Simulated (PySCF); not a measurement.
# C₅H₇NSSi: a tour of settings

Aim: see how C₅H₇NSSi (`[SiH3]Sc1ccncc1`) answers to the choice of functional, basis, grid and SCF options.

The runs use PySCF 2.14.0, with density-fitted response routines of our own; the level of theory stands in each step. All values are computed, except where a source is named. Atoms count from 0, in the outputs and in this text.

## (1) The starting structure

15 atoms, charge 0, multiplicity 1; geometry from: GFN2-xTB.

Bonds of the start (Å): Si0–S1 2.16, S1–C2 1.76, C2–C3 1.39, C3–C4 1.38, C4–N5 1.32, N5–C6 1.32, C6–C7 1.39, C7–C2 1.39, Si0–H8 1.46, Si0–H9 1.45, Si0–H10 1.46, C3–H11 1.08, C4–H12 1.08, C6–H13 1.08, C7–H14 1.08.

## (2) Nuclear shieldings: PBE0/pcSseg-1

The job: settings as JSON, then the geometry in Å.

```
{"job": {"kind": "nmr", "xc": "PBE0", "basis": "pcSseg-1"}, "charge": 0, "multiplicity": 1}
Si     2.932123     0.342188    -0.106892
S      1.488983    -0.523008     1.242411
C     -0.096624    -0.282307     0.509771
C     -1.208635    -0.745329     1.210259
C     -2.460970    -0.569996     0.651690
N     -2.667226     0.015278    -0.517188
C     -1.609719     0.452609    -1.176058
C     -0.307610     0.334938    -0.717100
H      2.861639    -0.369011    -1.377493
H      4.165817     0.094986     0.615690
H      2.629290     1.760597    -0.254283
H     -1.083590    -1.228630     2.165687
H     -3.347439    -0.915667     1.166329
H     -1.812912     0.925704    -2.128045
H      0.512460     0.715638    -1.306689
```

Method: GIAO PBE0/pcSseg-1 NMR shielding, non-relativistic, gas phase.

Command:

```bash
> OMP_NUM_THREADS=1 python probes_run.py task.json out
```

One launch serves the whole session: the jobs run in the order shown.

Standard output:

```text
coarse grid: 14080 points
cycle   1  E = -936.4898913927  dE =  1.295e+00  |g| = 3.443e-01  |ddm| = 3.889e+00
cycle   2  E = -936.4791259599  dE =  1.077e-02  |g| = 4.266e-01  |ddm| = 1.004e+00
cycle   3  E = -936.5205416491  dE = -4.142e-02  |g| = 9.676e-02  |ddm| = 5.604e-01
cycle   4  E = -936.5222954913  dE = -1.754e-03  |g| = 4.496e-02  |ddm| = 1.340e-01
cycle   5  E = -936.5228106773  dE = -5.152e-04  |g| = 1.007e-02  |ddm| = 6.058e-02
cycle   6  E = -936.5228340065  dE = -2.333e-05  |g| = 3.663e-03  |ddm| = 1.320e-02
cycle   7  E = -936.5228369675  dE = -2.961e-06  |g| = 8.712e-04  |ddm| = 3.589e-03
final grid: 128312 points
cycle   8  E = -936.5696042786  dE = -2.384e-05  |g| = 7.595e-03  |ddm| = 3.923e-02
cycle   9  E = -936.5695934723  dE =  1.081e-05  |g| = 9.824e-03  |ddm| = 2.068e-02
cycle  10  E = -936.5696189647  dE = -2.549e-05  |g| = 1.001e-03  |ddm| = 1.265e-02
cycle  11  E = -936.5696191950  dE = -2.303e-07  |g| = 3.986e-04  |ddm| = 1.390e-03
cycle  12  E = -936.5696192329  dE = -3.792e-08  |g| = 8.476e-05  |ddm| = 4.745e-04
cycle  13  E = -936.5696192344  dE = -1.455e-09  |g| = 4.293e-05  |ddm| = 1.340e-04
cycle  14  E = -936.5696192348  dE = -4.807e-10  |g| = 1.159e-05  |ddm| = 5.356e-05
converged SCF energy = -936.5696192348

GIAO shielding tensors (ppm)
atom      isotropic    diamagn.    paramagn.     s11        s22        s33       span
  0 Si     413.099     879.977    -466.878    378.113    411.814    449.371     71.257
  1 S      590.625    1058.702    -468.077    418.717    484.288    868.872    450.155
  2 C       32.496     262.127    -229.630    -62.503     -1.364    161.356    223.859
  3 C       57.937     253.922    -195.985    -50.703     61.963    162.553    213.256
  4 C       32.106     250.628    -218.522    -75.321     27.394    144.246    219.567
  5 N      -77.253     331.631    -408.884   -380.590   -162.829    311.660    692.250
  6 C       31.578     250.335    -218.757    -76.280     27.228    143.786    220.067
  7 C       61.343     259.063    -197.720    -46.026     64.393    165.663    211.689
  8 H       26.822      29.685      -2.863     23.276     24.674     32.517      9.241
  9 H       27.167      28.398      -1.231     23.355     25.106     33.041      9.686
 10 H       26.829      29.705      -2.876     23.303     24.708     32.477      9.174
 11 H       24.309      32.405      -8.097     20.609     22.167     30.149      9.540
 12 H       22.959      28.405      -5.446     18.848     22.942     27.087      8.238
 13 H       22.972      29.735      -6.763     18.751     22.578     27.587      8.836
 14 H       24.795      35.721     -10.926     20.590     23.062     30.733     10.143
```

Wall time 34 s (1 thread of Arm Neoverse V1, shared host); peak memory 0.91 GiB.

The references, computed at this level on geometries of the same kind, shield at (ppm): 1H TMS 31.72, 13C TMS 186.9, 29Si TMS 349.2, 15N NH3 267.7, 33S CS2 504. Their shielding less the atom's gives the shift. The references are single molecules in the gas phase, so shifts against H2O, NH3, PH3, H3PO4 or CFCl3 are not on the usual liquid scales and can be off by tens of ppm. Atoms listed in one row are averaged.

```tsv
atoms	environment	σ (ppm)	δ (ppm)	δ scaled to CDCl3
C4, C6	aromatic CH next to a ring nitrogen	31.8	155.1	149.4
C2	aromatic carbon bearing sulfur	32.5	154.4	144.4
C3, C7	aromatic CH	59.6	127.3	122.3
H12, H13	hydrogen on an aromatic CH next to a ring nitrogen	22.97	8.75	8.36
H11, H14	hydrogen on an aromatic CH	24.55	7.17	6.86
H8, H9, H10	hydrogen on a silicon bonded to S	26.94	4.78	–
Si0	silicon bonded to S, 3 H	413.1	-63.9	–
S1	sulfur bonded to C, Si	591	-87	–
N5	pyridine-type ring nitrogen	-77.3	345.0	–
```

The scaled column applies a straight-line fit of computed shieldings to shifts measured in CDCl3, with any fitted terms for Cl, Br or S neighbours (root-mean-square error 0.16 ppm for H, 1.9 ppm for C).

Charges from the same density, by scheme (e):

```tsv
atoms	Mulliken	IAO	Hirshfeld	ESP fit
Si0	0.43	0.54	0.31	0.32
S1	-0.15	-0.10	-0.06	-0.31
C2	-0.25	-0.07	0.00	0.49
C3, C7	-0.13	-0.20	-0.07	-0.63
C4, C6	0.17	0.00	0.02	0.54
N5	-0.42	-0.29	-0.17	-0.72
```

Mayer bond orders: Si0–S1 0.92, S1–C2 1.12, C2–C3 1.36, C3–C4 1.43, C4–N5 1.46, N5–C6 1.49, C6–C7 1.41, C7–C2 1.33.

Ring of atoms C2, C3, C4, N5, C6, C7: NICS(0) -7.0, NICS(1) -10.6, NICS(1)zz -26.1 ppm (means of both faces).

Orbitals, density, ELF and potential are computed afterwards from the orbital file.

Frontier orbitals at PBE0/pcSseg-1, with the share of their density that lies nearest to each atom:

```tsv
orbital	energy (eV)	lies on
HOMO	-6.98	S1 56 %; N5 10 %; C3 9 %
LUMO	-0.88	C2 28 %; N5 22 %; 4 C atoms about 8 % each
```

ELF in a plane through or near 13 of the atoms.

Ten even steps from ' ' (0.00) to '@' (1.00):
```
                                                        
                                                        
                                                        
                              ++@@@@**                  
                              %%@@@@@@                  
                      ::++..  ##@@@@%%                  
                      @@@@%%::==**##----##**::          
            ..::::..  %%@@@@++%%==--%%%%@@%%**          
          ..::----::  --@@**##**++##++++@@%%==          
        ::--..::--..::  ::####++  ::####++..            
      **@@@@++##%%::##--==++..==::==::..**++--          
    ::@@@@@@@@--..@@##--%%##::@@::####==@@@@@@##        
    ::@@@@@@@@**--##..%%==##++##%%..##++@@@@@@##        
      ++@@@@@@....**----++==  ++@@@@==  ++@@%%..        
        --==      **%%@@%%==  %%@@@@%%                  
                  ==##%%##::  ##@@@@%%                  
                  ..::--::      **++..                  
                                                        
                                                        
                                                        
```
The map spans 13.4 Å across and 10.3 Å up, centred on the molecule. Atoms in the plane (x, y in Å): Si0 (-3.0, -0.1), S1 (-1.3, -1.5), C2 (0.2, -0.6), C3 (1.4, -1.2), C4 (2.6, -0.5), N5 (2.6, 0.8), C6 (1.4, 1.5), C7 (0.2, 0.8), H9 (-4.1, -1.0), H11 (1.4, -2.3), H12 (3.5, -1.0), H13 (1.5, 2.5), H14 (-0.7, 1.4).

log10 of the density (e/Å³) in the same plane.

Values, 10 rows by 14 columns:
```
-4.0 -4.0 -4.0 -4.0 -4.0 -4.0 -4.0 -4.0 -4.0 -4.0 -4.0 -4.0 -4.0 -4.0
-4.0 -4.0 -4.0 -4.0 -4.0 -4.0 -4.0 -3.4 -2.7 -2.9 -4.0 -4.0 -4.0 -4.0
-4.0 -4.0 -4.0 -3.5 -3.3 -3.1 -2.4 -1.8 -0.4 -1.0 -2.6 -3.9 -4.0 -4.0
-4.0 -4.0 -3.0 -2.2 -1.9 -1.7 -0.5 -0.6  0.3 -0.3 -0.9 -2.1 -4.0 -4.0
-4.0 -3.3 -2.1 -1.0 -0.6 -1.2 -0.1  2.2  0.1  0.5  0.3 -1.6 -3.7 -4.0
-4.0 -2.5 -1.0 -0.2  1.5 -0.4 -0.3  0.8 -0.4  0.3  0.0 -1.3 -3.2 -4.0
-4.0 -2.4 -0.7 -0.2 -0.6  0.4  0.2 -0.1  1.6  0.0 -0.1 -1.0 -3.0 -4.0
-4.0 -3.3 -2.3 -2.1 -1.6 -0.4 -0.5 -1.3  0.1 -0.9 -2.2 -2.7 -4.0 -4.0
-4.0 -4.0 -3.8 -3.6 -2.7 -1.9 -2.0 -2.4 -1.9 -2.3 -3.6 -4.0 -4.0 -4.0
-4.0 -4.0 -4.0 -4.0 -4.0 -3.8 -3.7 -4.0 -3.9 -4.0 -4.0 -4.0 -4.0 -4.0
```
The map spans 13.4 Å across and 10.3 Å up, centred on the molecule. Atoms in the plane (x, y in Å): Si0 (-3.0, -0.1), S1 (-1.3, -1.5), C2 (0.2, -0.6), C3 (1.4, -1.2), C4 (2.6, -0.5), N5 (2.6, 0.8), C6 (1.4, 1.5), C7 (0.2, 0.8), H9 (-4.1, -1.0), H11 (1.4, -2.3), H12 (3.5, -1.0), H13 (1.5, 2.5), H14 (-0.7, 1.4).

On the surface of density 0.002 e/bohr³ the electrostatic potential runs from -1.72 V near N5 to 1.46 V near H9.

## (3) TDDFT and polarisability: PBE0/def2-SVPD

The job, as its differences from that of step 2:

```diff
@@ -1,2 +1,2 @@
-{"job": {"kind": "nmr", "xc": "PBE0", "basis": "pcSseg-1"}, "charge": 0, "multiplicity": 1}
+{"job": {"kind": "uv", "xc": "PBE0", "basis": "def2-SVPD", "nstates": 6, "ntriplets": 2}, "charge": 0, "multiplicity": 1}
 Si     2.932123     0.342188    -0.106892
```

Method: TDDFT PBE0/def2-SVPD, vertical, gas phase, core orbitals frozen in the response.

Standard output:

```text
coarse grid: 14080 points
cycle   1  E = -936.1190888705  dE =  1.227e+00  |g| = 3.268e-01  |ddm| = 9.595e+00
cycle   2  E = -936.1065555474  dE =  1.253e-02  |g| = 4.173e-01  |ddm| = 4.837e+00
cycle   3  E = -936.1480014078  dE = -4.145e-02  |g| = 9.372e-02  |ddm| = 3.384e+00
cycle   4  E = -936.1496993987  dE = -1.698e-03  |g| = 4.362e-02  |ddm| = 4.971e-01
cycle   5  E = -936.1502061573  dE = -5.068e-04  |g| = 1.036e-02  |ddm| = 1.935e-01
cycle   6  E = -936.1502324036  dE = -2.625e-05  |g| = 3.495e-03  |ddm| = 3.211e-02
cycle   7  E = -936.1502353121  dE = -2.909e-06  |g| = 7.589e-04  |ddm| = 1.495e-02
final grid: 128312 points
cycle   8  E = -936.2540305631  dE = -2.232e-05  |g| = 7.463e-03  |ddm| = 1.624e-01
cycle   9  E = -936.2540172707  dE =  1.329e-05  |g| = 1.002e-02  |ddm| = 7.548e-02
cycle  10  E = -936.2540460385  dE = -2.877e-05  |g| = 9.933e-04  |ddm| = 4.440e-02
cycle  11  E = -936.2540462693  dE = -2.308e-07  |g| = 3.973e-04  |ddm| = 5.949e-03
cycle  12  E = -936.2540463078  dE = -3.852e-08  |g| = 7.801e-05  |ddm| = 2.108e-03
cycle  13  E = -936.2540463091  dE = -1.281e-09  |g| = 4.435e-05  |ddm| = 3.494e-04
cycle  14  E = -936.2540463096  dE = -5.302e-10  |g| = 1.018e-05  |ddm| = 1.352e-04
converged SCF energy = -936.2540463096

Static polarisability (au): isotropic 112.189, principal 71.624 111.517 153.425

Singlet excitations
state   eV       nm        f      main configurations
  1   4.9014    253.0   0.00367   H-1->L 0.99
  2   5.0927    243.5   0.00000   H-1->L+1 0.99
  3   5.1389    241.3   0.00017   H->L+1 0.81, H-2->L 0.19
  4   5.2491    236.2   0.24089   H->L 0.94
  5   5.4841    226.1   0.00600   H->L+2 0.89
  6   5.8193    213.1   0.00120   H->L+3 0.84

Triplet excitations (Tamm-Dancoff, eV): 3.9755 4.2246
```

Run time: 46 s. Hardware: 1 thread of Arm Neoverse V1, shared host; peak memory 0.95 GiB.

Frontier orbitals and where they lie:

```tsv
orbital	eV	atoms
HOMO−3	-9.10	S1 59 %, Si0 16 %, C2 9 %
HOMO−2	-7.87	C7 22 %, C4 20 %, C6 20 %
HOMO−1	-7.48	N5 60 %, C6 11 %, C4 10 %
HOMO	-6.98	S1 50 %, C2 12 %, N5 9 %
LUMO	-0.97	C2 24 %, N5 20 %, C6 10 %
LUMO+1	-0.67	C4 19 %, C7 18 %, C6 18 %
LUMO+2	-0.25	Si0 41 %, S1 23 %, H8 11 %
```

With each of the 6 states as a Gaussian band of 0.4 eV half-width at 1/e, the curve within the window shown has maxima at 237 nm (ε 10,000) L/(mol cm). Beyond the last state computed it falls off for lack of states. The curve at chosen wavelengths:

(nm, ε (L/mol/cm)): (203, 133), (206, 290), (210, 733), (213, 1335), (217, 2604), (220, 3904), (223, 5411), (227, 7454), (230, 8749), (234, 9818), (237, 10001), (240, 9656), (244, 8536), (247, 7384), (251, 5712), (254, 4512), (257, 3446), (261, 2295), (264, 1639), (268, 1008), (271, 683), (274, 455), (278, 258), (281, 166), (285, 90), (288, 57)

Leading natural transition orbitals of singlet state 4: the hole lies on S1 63 %; C3 8 %; N5 7 %; the particle on C2 27 %; N5 19 %; 4 C atoms about 7 % each.

Leading natural transition orbitals of singlet state 1: the hole lies on N5 66 %; 4 C atoms about 5 % each; the particle on C2 25 %; N5 24 %; C4, C6 about 10 % each.

Further results of this job:

```tsv
property	computed
dipole moment (D)	2.42
polarisability (Å³)	16.62
HOMO–LUMO gap (eV)	6.01
−ε(HOMO) (eV)	6.98
```

(Part 1 of 2 ends here.)
